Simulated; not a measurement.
# AlInSb2: the cost of one run

Program: an electronic-structure code. Level of theory: DFT PBEsol, scalar-relativistic, plane waves, PAW. These are calculated values, not measurements.

## 1. The system as given

The structure is tetragonal, space group P-4m2 (No. 115). Conventional cell: a = 4.478 Å, b = 4.478 Å, c = 6.331 Å, α = 90.00°, β = 90.00°, γ = 90.00°. Al (site symmetry -4m2) is surrounded by 4 Sb at 2.68 Å. In (site symmetry -4m2) is surrounded by 4 Sb at 2.80 Å. Sb (site symmetry 2mm) has 2 Al at 2.68 Å and 2 In at 2.80 Å as nearest neighbours.

Coordinates:

```xyz
4
Lattice="4.4775 0.0000 0.0000 0.0000 4.4775 0.0000 0.0000 0.0000 6.3307" Properties=species:S:1:pos:R:3 pbc="T T T"
Al    0.0000    0.0000    0.0000
In    2.2388    2.2388    3.1654
Sb    0.0000    2.2388    1.4782
Sb    2.2388    0.0000    4.8525
```

It goes back to an entry of the Materials Project, which need not be the stable form.

It is the result of an earlier relaxation at this level (volume 31.73 Å³/atom; gap on the mesh: 0.49 eV).

## 2. Setting up the map

The energy is mapped over a normal mode and a strain (zone-centre modes of the cell shown) (x along [1 0 0], y along [0 1 0], z along [0 0 1] of the conventional cell).

- amplitude of mode 4 (47 cm⁻¹), largest displacement in the unstrained cell: 7 values from −0.39 to 0.39 Å
- strain +e along z and -e/2 along x and y: 7 values from −7.00 to 7.00 %

Nothing else is relaxed (the pattern is fixed in fractional coordinates). Energies count from the relaxed high-symmetry cell. Points are written as (first, second).

The modes come from a phonon run on the reference cell, made beforehand.

The patterns, per unit of each coordinate (Å):

```
atom      x1     y1     z1
 Al1   1.000  0.000  0.000
 In2  -0.693  0.000  0.000
 Sb3  -0.552  0.000  0.000
 Sb4   0.984  0.000  0.000
```

## 3. The run at (−0.39 Å, 2.33 %)

The input, input.yaml:

```yaml
crystal:
  lattice:
    - [4.4253856096, 0.0, 0.0]
    - [0.0, 4.4253856096, 0.0]
    - [0.0, 0.0, 6.47821019]
  atoms:
    - { symbol: Al, position: [-0.0873245597, 0.0, 0.0] }
    - { symbol: In, position: [0.5605442939, 0.5, 0.5] }
    - { symbol: Sb, position: [0.0481987071, 0.5, 0.2334933427] }
    - { symbol: Sb, position: [0.4140596391, 0.0, 0.7665066573] }
basis:
  ecutwfc: 420
kpoints:
  mp_grid: { grid: [8, 8, 6] }
hamiltonian:
  xc: pbesol
scf:
  occupations: { method: gaussian, width: 0.05 }
output:
  forces: true
  stress: true
  eigenvalues: true
```

Started as:

```bash
$ dft run input.yaml --threads 1 --pin off --max-ram 2048MiB --backend cpu --events-out ev --progress --plain --runs-dir out
```

What time and memory should one allow on 1 thread of Intel Xeon 6975P-C (Granite Rapids), shared host?

About 22 s, with a peak of 0.63 GiB.
